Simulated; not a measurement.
# CuI3 (ReO3 type): one cell, many starting occupations, part 3 of 4

Task: map the metastable states of CuI3 (ReO3 type) by varying the start. Cell and atoms stay fixed. The start comes from a prototype table, not from a measured structure.

DFT PBE+U (U_eff = 2 eV on Cu d, around-mean-field double counting), plane waves, PAW.

## Step 4: Random orbitals: single harmonics, first filling

File input.yaml:

```yaml
crystal:
  lattice:
    - [5.51629245, 0.0, 0.0]
    - [0.0, 5.51629245, 0.0]
    - [0.0, 0.0, 5.51629245]
  atoms:
    - { symbol: Cu, position: [0.0, 0.0, 0.0], spin: 2.0 }
    - { symbol: I, position: [0.5, 0.0, 0.0] }
    - { symbol: I, position: [0.0, 0.0, 0.5] }
    - { symbol: I, position: [0.0, 0.5, 0.0] }
basis:
  ecutwfc: 420
  ecutrho_ratio: 4
kpoints:
  mp_grid: { grid: [4, 4, 4] }
hamiltonian:
  xc: pbe
  hubbard:
    sites:
      - { site: 0, l: d, u_eff: 2.0, starting_ns: [{ spin: up, occupation_matrix: s0up }, { spin: down, occupation_matrix: s0down }] }
    double_counting: amf
    occupation_matrices:
      s0up:
        matrix:
          - [0.97, 0.0, 0.0, 0.0, 0.0]
          - [0.0, 0.97, 0.0, 0.0, 0.0]
          - [0.0, 0.0, 0.97, 0.0, 0.0]
          - [0.0, 0.0, 0.0, 0.97, 0.0]
          - [0.0, 0.0, 0.0, 0.0, 0.97]
      s0down:
        matrix:
          - [0.02, 0.0, 0.0, 0.0, 0.0]
          - [0.0, 0.97, 0.0, 0.0, 0.0]
          - [0.0, 0.0, 0.97, 0.0, 0.0]
          - [0.0, 0.0, 0.0, 0.02, 0.0]
          - [0.0, 0.0, 0.0, 0.0, 0.97]
    ns_hold: { iters: 12 }
scf:
  occupations: { method: gaussian, width: 0.05 }
  lower_state_search: "off"
  max_iter: 150
output:
  forces: true
  stress: true
  eigenvalues: true
  populations: true
  hubbard: { sites: [{ site: 0, l: d }] }
  write_density: true
  write_potential: true
  elf: true
  volumetric_format: npy
magnetization:
  spin_polarized: true
```

The typed matrices put 0.97 on the chosen orbitals and 0.02 on the others, and are held for 12 cycles.

Launch:

```
dft run input.yaml --threads 2 --pin off --max-ram 3072MiB --backend cpu --events-out ev --progress --plain --runs-dir out
```

Log, shortened:

```text
Warning: RAYON_NUM_THREADS=2 ignored (pool sized by the plan → 2); use --threads N
Cu: projections on atomic orbitals take those of the free atom [Ne] 3s2 3p6 3d10 4s1, of charge +0.00 (hamiltonian.pseudopotentials.projection_atoms); the dataset's partial waves leave at most 2.0e-6 of an orbital's norm unspanned inside its sphere
I: projections on atomic orbitals take those of the free atom [Kr] 4d10 5s2 5p5, of charge +0.00 (hamiltonian.pseudopotentials.projection_atoms); the dataset's partial waves leave at most 9.4e-6 of an orbital's norm unspanned inside its sphere
[...]
Pseudopotentials: kind: paw
Pseudopotential: Cu, paw, valence charge 19, recommended cutoff 420 eV (normal), Cu.paw
[...]
WARN: hamiltonian.hubbard: on 1 of 2 specified blocks the occupation matrix of this SCF's result fails the test of the specified filling. At site 0 ↓ (sites count from 0 in the list of atoms of the cell that this SCF solves) the least filled combination of the orbitals specified full has [...]
WARN: The input density's exchange-correlation potential varies sharply where the density is thin. Do not read a vacuum level from v_tot or v_xc, or from such a field of the output density. On a cell that repeats whose density bears no net charge and no dipole along the vacuum's axis use [...]
     3      I     17.1463     0.2543
  spilling = 0.002987 (of n_electrons = 70.000000)
--- Occupation matrices: 1 shell (run DFT+U table (all-electron-ortho-atomic); ε = 1.43e-4) ---
  Cu0 d_3D: site group Oh (m-3m)
  Cu0 d_3D up     Tr n = 4.9162  λ = 0.960 0.960 0.999 0.999 0.999  [2× z2 0.50 (Eg 1.00) Eg(1.00) | 3× xz 0.33 (T2g 1.00) T2g(1.00)]
  Cu0 d_3D dn     Tr n = 4.7476  λ = 0.877 0.877 0.998 0.998 0.998  [2× z2 0.50 (Eg 1.00) Eg(1.00) | 3× xz 0.33 (T2g 1.00) T2g(1.00)]
  specified occupation → Cu0 d_3D up: matrix, ‖Δ‖_F = 0.0513, Tr Δ = -0.0662, displaced = 0.0524, d_λ = 0.0513; orbital distance = 0.0000
  specified occupation → Cu0 d_3D dn: matrix, ‖Δ‖_F = 1.2123, Tr Δ = -1.7976, displaced = 0.8988, d_λ = 1.2123; orbital distance = 0.0000
  Tr n, λ and their labels are of the run-group-symmetrised matrices; stabiliser: 48 of 96 elements of G0×{1,Θ} (closed), max defect 3.3e-15 at τ = 3.0e-5
```

It took 13 s on 2 threads of Arm Neoverse V2, shared host; peak memory 0.52 GiB.

End state: no gap, pressure -0.6 GPa, moments in spheres Cu 0.21; I 0.15 μB, largest force component 0.00 eV/Å, 48 symmetry operations imposed. The program reports that the typed filling wasn't kept.

The shells' filling, with natural orbitals sorted by occupation:

| shell | channel | electrons | over 0.8 | 0.2 to 0.8 | under 0.2 |
| --- | --- | --- | --- | --- | --- |
| Cu 3d (atom 1) | up | 4.92 | 5 | 0 | 0 |
| Cu 3d (atom 1) | down | 4.75 | 5 | 0 | 0 |

Density in a lattice plane of the grid's cell (edges 5.52 and 5.52 Å, at 0.000 of the third edge), which holds Cu and I.

Ten even steps from '0' (0.00 e/Å³) to '9' (70.19 e/Å³):
```
531000000001210000000013
000000000000000000000000
000000000000000000000000
000000000000000000000000
000000000000000000000000
000000000000000000000000
000000000000000000000000
000000000000000000000000
210000000000000000000001
221000000000000000000012
210000000000000000000001
000000000000000000000000
000000000000000000000000
000000000000000000000000
000000000000000000000000
000000000000000000000000
000000000000000000000000
000000000000000000000000
531000000001210000000013
961000000012221000000016
```
Columns run along the first of these edges and rows up along the second, over one cell in 24 and 20 even steps from the bottom left corner. Atoms in the plane (fractional): Cu at (0.00, 0.00), I at (0.50, 0.00), I at (0.00, 0.50).

ELF in the same plane.

Values, 12 rows by 12 columns:
```
0.44 0.24 0.14 0.43 0.61 0.49 0.30 0.49 0.61 0.43 0.14 0.24
0.15 0.14 0.14 0.25 0.64 0.68 0.67 0.68 0.64 0.25 0.14 0.14
0.48 0.43 0.25 0.10 0.30 0.71 0.80 0.71 0.30 0.10 0.25 0.43
0.58 0.61 0.64 0.30 0.07 0.20 0.39 0.20 0.07 0.30 0.64 0.61
0.28 0.49 0.68 0.71 0.20 0.03 0.03 0.03 0.20 0.71 0.68 0.49
0.74 0.30 0.67 0.80 0.39 0.03 0.00 0.03 0.39 0.80 0.67 0.30
0.28 0.49 0.68 0.71 0.20 0.03 0.03 0.03 0.20 0.71 0.68 0.49
0.58 0.61 0.64 0.30 0.07 0.20 0.39 0.20 0.07 0.30 0.64 0.61
0.48 0.43 0.25 0.10 0.30 0.71 0.80 0.71 0.30 0.10 0.25 0.43
0.15 0.14 0.14 0.25 0.64 0.68 0.67 0.68 0.64 0.25 0.14 0.14
0.44 0.24 0.14 0.43 0.61 0.49 0.30 0.49 0.61 0.43 0.14 0.24
0.92 0.44 0.15 0.48 0.58 0.28 0.74 0.28 0.58 0.48 0.15 0.44
```
Columns run along the first of these edges and rows up along the second, over one cell in 12 and 12 even steps from the bottom left corner. Atoms in the plane (fractional): Cu at (0.00, 0.00), I at (0.50, 0.00), I at (0.00, 0.50).

Both are smooth fields of the valence electrons: close to the nuclei they are not physical.

Spin density (up less down) in a lattice plane of the grid's cell (edges 5.52 and 5.52 Å, at 0.000 of the third edge), which holds Cu and I.

Values in e/Å³, 12 rows by 12 columns:
```
0.20 0.03 0.00 0.01 0.03 0.02 0.01 0.02 0.03 0.01 0.00 0.03
0.02 0.00 0.00 0.00 0.01 0.02 0.02 0.02 0.01 0.00 0.00 0.00
0.01 0.01 0.00 0.00 0.00 0.01 0.01 0.01 0.00 0.00 0.00 0.01
0.03 0.03 0.01 0.00 0.00 0.00 0.00 0.00 0.00 0.00 0.01 0.03
0.02 0.02 0.02 0.01 0.00 0.00 0.00 0.00 0.00 0.01 0.02 0.02
0.02 0.01 0.02 0.01 0.00 0.00 0.00 0.00 0.00 0.01 0.02 0.01
0.02 0.02 0.02 0.01 0.00 0.00 0.00 0.00 0.00 0.01 0.02 0.02
0.03 0.03 0.01 0.00 0.00 0.00 0.00 0.00 0.00 0.00 0.01 0.03
0.01 0.01 0.00 0.00 0.00 0.01 0.01 0.01 0.00 0.00 0.00 0.01
0.02 0.00 0.00 0.00 0.01 0.02 0.02 0.02 0.01 0.00 0.00 0.00
0.20 0.03 0.00 0.01 0.03 0.02 0.01 0.02 0.03 0.01 0.00 0.03
0.91 0.20 0.02 0.01 0.03 0.02 0.02 0.02 0.03 0.01 0.02 0.20
```
Columns run along the first of these edges and rows up along the second, over one cell in 12 and 12 even steps from the bottom left corner. Atoms in the plane (fractional): Cu at (0.00, 0.00), I at (0.50, 0.00), I at (0.00, 0.50).

Maxima of ELF outside the ion cores: 0.81 beside I, off the lines to its neighbours, 1.4 Å from I.

## Step 5: Random orbitals: fully mixed, first filling

Changes to input.yaml since step 4:

```diff
@@ -31,7 +31,7 @@
         matrix:
-          - [0.02, 0.0, 0.0, 0.0, 0.0]
-          - [0.0, 0.97, 0.0, 0.0, 0.0]
-          - [0.0, 0.0, 0.97, 0.0, 0.0]
-          - [0.0, 0.0, 0.0, 0.02, 0.0]
-          - [0.0, 0.0, 0.0, 0.0, 0.97]
+          - [0.23904, 0.31956, 0.14542, 0.12344, 0.14699]
+          - [0.31956, 0.8271, -0.03656, -0.09854, -0.0466]
+          - [0.14542, -0.03656, 0.71285, 0.35194, -0.17838]
+          - [0.12344, -0.09854, 0.35194, 0.32803, 0.22121]
+          - [0.14699, -0.0466, -0.17838, 0.22121, 0.84299]
     ns_hold: { iters: 12 }
```

The typed matrices put 0.97 on the chosen orbitals and 0.02 on the others, and are held for 12 cycles.

Launch:

```
dft run input.yaml --threads 2 --pin off --max-ram 3072MiB --backend cpu --events-out ev --progress --plain --runs-dir out
```

Log, shortened:

```text
Warning: crystal.symmetry: narrowed to the stabiliser of the occupation matrices — unitary ops 48 → 2; lowered by the specified shell (site 0, l: d); largest admitted image defect 4.4e-16, smallest excluded 3.7e-1 — at a splitting's scale: the group the occupation matrices' own texture admits
Warning: RAYON_NUM_THREADS=2 ignored (pool sized by the plan → 2); use --threads N
Cu: projections on atomic orbitals take those of the free atom [Ne] 3s2 3p6 3d10 4s1, of charge +0.00 (hamiltonian.pseudopotentials.projection_atoms); the dataset's partial waves leave at most 2.0e-6 of an orbital's norm unspanned inside its sphere
I: projections on atomic orbitals take those of the free atom [Kr] 4d10 5s2 5p5, of charge +0.00 (hamiltonian.pseudopotentials.projection_atoms); the dataset's partial waves leave at most 9.4e-6 of an orbital's norm unspanned inside its sphere
[...]
WARN: hamiltonian.hubbard: on 1 of 2 specified blocks the occupation matrix of this SCF's result fails the test of the specified filling. At site 0 ↓ (sites count from 0 in the list of atoms of the cell that this SCF solves) the least filled combination of the orbitals specified full has [...]
WARN: The input density's exchange-correlation potential varies sharply where the density is thin. Do not read a vacuum level from v_tot or v_xc, or from such a field of the output density. On a cell that repeats whose density bears no net charge and no dipole along the vacuum's axis use [...]
  site symbol       q [e]    m [muB]
     0     Cu     18.3522     0.1655
     1      I     17.1463     0.2543
     2      I     17.1463     0.2543
     3      I     17.1463     0.2543
  spilling = 0.002987 (of n_electrons = 70.000000)
--- Occupation matrices: 1 shell (run DFT+U table (all-electron-ortho-atomic); ε = 4.24e-4) ---
  Cu0 d_3D: site group Oh (m-3m)
  Cu0 d_3D up     Tr n = 4.9162  λ = 0.960 0.960 0.999 0.999 0.999  [2× z2 0.50 (Eg 1.00) Eg(1.00) | 3× xz 0.33 (T2g 1.00) T2g(1.00)]
  Cu0 d_3D dn     Tr n = 4.7476  λ = 0.877 0.877 0.998 0.998 0.998  [2× z2 0.50 (Eg 1.00) Eg(1.00) | 3× xz 0.33 (T2g 1.00) T2g(1.00)]
  specified occupation → Cu0 d_3D up: matrix, ‖Δ‖_F = 0.0513, Tr Δ = -0.0662, displaced = 0.0524, d_λ = 0.0513; orbital distance = 0.0000
  specified occupation → Cu0 d_3D dn: matrix, ‖Δ‖_F = 1.2641, Tr Δ = -1.7976, displaced = 0.9250, d_λ = 1.2123; orbital distance = 1.0534
  Tr n, λ and their labels are of the run-group-symmetrised matrices; stabiliser: 48 of 96 elements of G0×{1,Θ} (closed), max defect 7.6e-7 at τ = 9.0e-5
```

Wall time 48 s (2 threads of Arm Neoverse V2, shared host); peak memory 0.78 GiB.

It ends with no gap, pressure -0.6 GPa, moments in spheres Cu 0.21; I 0.15 μB, largest force component 0.00 eV/Å, 2 symmetry operations imposed. The program reports that the typed filling wasn't kept.

How the shells are filled (orbitals counted by the eigenvalues of the occupation matrices):

| shell | channel | electrons | over 0.8 | 0.2 to 0.8 | under 0.2 |
| --- | --- | --- | --- | --- | --- |
| Cu 3d (atom 1) | up | 4.92 | 5 | 0 | 0 |
| Cu 3d (atom 1) | down | 4.75 | 5 | 0 | 0 |

Density in a lattice plane of the grid's cell (edges 5.52 and 5.52 Å, at 0.000 of the third edge), which holds Cu and I.

Values in e/Å³, 12 rows by 12 columns:
```
12.63  3.34  0.34  0.24  0.63  3.16  8.67  3.16  0.63  0.24  0.34  3.34
 0.61  0.34  0.15  0.13  0.29  0.63  0.89  0.63  0.29  0.13  0.15  0.34
 0.34  0.24  0.13  0.08  0.10  0.17  0.23  0.17  0.10  0.08  0.13  0.24
 0.88  0.63  0.29  0.10  0.05  0.05  0.05  0.05  0.05  0.10  0.29  0.63
 8.60  3.16  0.63  0.17  0.05  0.02  0.01  0.02  0.05  0.17  0.63  3.16
19.05  8.67  0.89  0.23  0.05  0.01  0.00  0.01  0.05  0.23  0.89  8.67
 8.60  3.16  0.63  0.17  0.05  0.02  0.01  0.02  0.05  0.17  0.63  3.16
 0.88  0.63  0.29  0.10  0.05  0.05  0.05  0.05  0.05  0.10  0.29  0.63
 0.34  0.24  0.13  0.08  0.10  0.17  0.23  0.17  0.10  0.08  0.13  0.24
 0.61  0.34  0.15  0.13  0.29  0.63  0.89  0.63  0.29  0.13  0.15  0.34
12.63  3.34  0.34  0.24  0.63  3.16  8.67  3.16  0.63  0.24  0.34  3.34
70.19 12.63  0.61  0.34  0.88  8.60 19.05  8.60  0.88  0.34  0.61 12.63
```
Columns run along the first of these edges and rows up along the second, over one cell in 12 and 12 even steps from the bottom left corner. Atoms in the plane (fractional): Cu at (0.00, 0.00), I at (0.50, 0.00), I at (0.00, 0.50).

ELF in the same plane.

Ten even steps from ' ' (0.00) to '@' (0.92):
```
##**--::..::==****++==::::::==++****==::..::--**
--::::....::==******++======++******==::....::::
............--++######******######++--..........
::::..........--**####%%%%%%####**--..........::
++++==--::......--++##%%%%%%##++--......::--==++
********++--..  ..::==******==::..  ..--++******
********##**==..    ..::::::..    ..==**##******
====++**######==..              ..==######**++==
::::==**##%%%%**--              --**%%%%##**==::
%%::--++##%%%%##==..          ..==##%%%%##++--::
::::==**##%%%%**--              --**%%%%##**==::
====++**######==..              ..==######**++==
********##**==..    ..::::::..    ..==**##******
********++--..  ..::==******==::..  ..--++******
++++==--::......--++##%%%%%%##++--......::--==++
::::..........--**####%%%%%%####**--..........::
............--++######******######++--..........
--::::....::==******++======++******==::....::::
##**--::..::==****++==::::::==++****==::..::--**
@@%%==::..::++****++--::%%::--++****++::..::==%%
```
Columns run along the first of these edges and rows up along the second, over one cell in 24 and 20 even steps from the bottom left corner. Atoms in the plane (fractional): Cu at (0.00, 0.00), I at (0.50, 0.00), I at (0.00, 0.50).

Both are smooth fields of the valence electrons: close to the nuclei they are not physical.

Spin density (up less down) in a lattice plane of the grid's cell (edges 5.52 and 5.52 Å, at 0.000 of the third edge), which holds Cu and I.

Ten even steps from ' ' (0.00 e/Å³) to '@' (0.91 e/Å³):
```
++--..                                      ..--
..                                              
                                                
                                                
                                                
                                                
                                                
                                                
                                                
                                                
                                                
                                                
                                                
                                                
                                                
                                                
                                                
..                                              
++--..                                      ..--
@@**::                                      ::**
```
Columns run along the first of these edges and rows up along the second, over one cell in 24 and 20 even steps from the bottom left corner. Atoms in the plane (fractional): Cu at (0.00, 0.00), I at (0.50, 0.00), I at (0.00, 0.50).

The highest ELF values outside the cores: 0.81 beside I, off the lines to its neighbours, 1.4 Å from I.

## Step 6: Random orbitals: drawn by pairs, first filling

Changes to input.yaml since step 5:

```diff
@@ -31,8 +31,8 @@
         matrix:
-          - [0.23904, 0.31956, 0.14542, 0.12344, 0.14699]
-          - [0.31956, 0.8271, -0.03656, -0.09854, -0.0466]
-          - [0.14542, -0.03656, 0.71285, 0.35194, -0.17838]
-          - [0.12344, -0.09854, 0.35194, 0.32803, 0.22121]
-          - [0.14699, -0.0466, -0.17838, 0.22121, 0.84299]
-    ns_hold: { iters: 12 }
+          - [0.97, 0.0, 0.0, 0.0, 0.0]
+          - [0.0, 0.73413, 0.0, -0.41042, 0.0]
+          - [0.0, 0.0, 0.25587, 0.0, -0.41042]
+          - [0.0, -0.41042, 0.0, 0.25587, 0.0]
+          - [0.0, 0.0, -0.41042, 0.0, 0.73413]
+    ns_hold: until_converged
 scf:
@@ -47,6 +47,2 @@
   hubbard: { sites: [{ site: 0, l: d }] }
-  write_density: true
-  write_potential: true
-  elf: true
-  volumetric_format: npy
 magnetization:
```

The typed matrices put 0.97 on the chosen orbitals and 0.02 on the others, and are held until the SCF converges, then released.

Launch:

```
dft run input.yaml --threads 2 --pin off --max-ram 3072MiB --backend cpu --events-out ev --progress --plain --runs-dir out
```

Log, shortened:

```text
Warning: crystal.symmetry: narrowed to the stabiliser of the occupation matrices — unitary ops 48 → 4; lowered by the specified shell (site 0, l: d); largest admitted image defect 4.4e-16, smallest excluded 4.8e-1 — at a splitting's scale: the group the occupation matrices' own texture admits
Warning: RAYON_NUM_THREADS=2 ignored (pool sized by the plan → 2); use --threads N
Cu: projections on atomic orbitals take those of the free atom [Ne] 3s2 3p6 3d10 4s1, of charge +0.00 (hamiltonian.pseudopotentials.projection_atoms); the dataset's partial waves leave at most 2.0e-6 of an orbital's norm unspanned inside its sphere
[...]
WARN: hamiltonian.hubbard: on 1 of 2 specified blocks the occupation matrix of this SCF's result fails the test of the specified filling. At site 0 ↓ (sites count from 0 in the list of atoms of the cell that this SCF solves) the least filled combination of the orbitals specified full has [...]
     3      I     17.1463     0.2543
  spilling = 0.002987 (of n_electrons = 70.000000)
--- Occupation matrices: 1 shell (run DFT+U table (all-electron-ortho-atomic); ε = 7.41e-4) ---
  Cu0 d_3D: site group Oh (m-3m)
  Cu0 d_3D up     Tr n = 4.9162  λ = 0.960 0.960 0.999 0.999 0.999  [2× z2 0.50 (Eg 1.00) Eg(1.00) | 3× xz 0.33 (T2g 1.00) T2g(1.00)]
  Cu0 d_3D dn     Tr n = 4.7476  λ = 0.877 0.877 0.998 0.998 0.998  [2× z2 0.50 (Eg 1.00) Eg(1.00) | 3× xz 0.33 (T2g 1.00) T2g(1.00)]
  specified occupation → Cu0 d_3D up: matrix, ‖Δ‖_F = 0.0513, Tr Δ = -0.0662, displaced = 0.0524, d_λ = 0.0513; orbital distance = 0.0000
  specified occupation → Cu0 d_3D dn: matrix, ‖Δ‖_F = 1.3260, Tr Δ = -1.7976, displaced = 0.9974, d_λ = 1.2123; orbital distance = 1.5801
  Tr n, λ and their labels are of the run-group-symmetrised matrices; stabiliser: 48 of 96 elements of G0×{1,Θ} (closed), max defect 1.7e-6 at τ = 1.6e-4
```

Wall time 49 s (2 threads of Arm Neoverse V2, shared host); peak memory 0.71 GiB.

End state: no gap, pressure -0.6 GPa, moments in spheres Cu 0.21; I 0.15 μB, largest force component 0.00 eV/Å, 4 symmetry operations imposed. The program reports that the typed filling wasn't kept.

How the shells are filled (orbitals counted by the eigenvalues of the occupation matrices):

| shell | channel | electrons | over 0.8 | 0.2 to 0.8 | under 0.2 |
| --- | --- | --- | --- | --- | --- |
| Cu 3d (atom 1) | up | 4.92 | 5 | 0 | 0 |
| Cu 3d (atom 1) | down | 4.75 | 5 | 0 | 0 |

(Continued in part 4 of 4.)
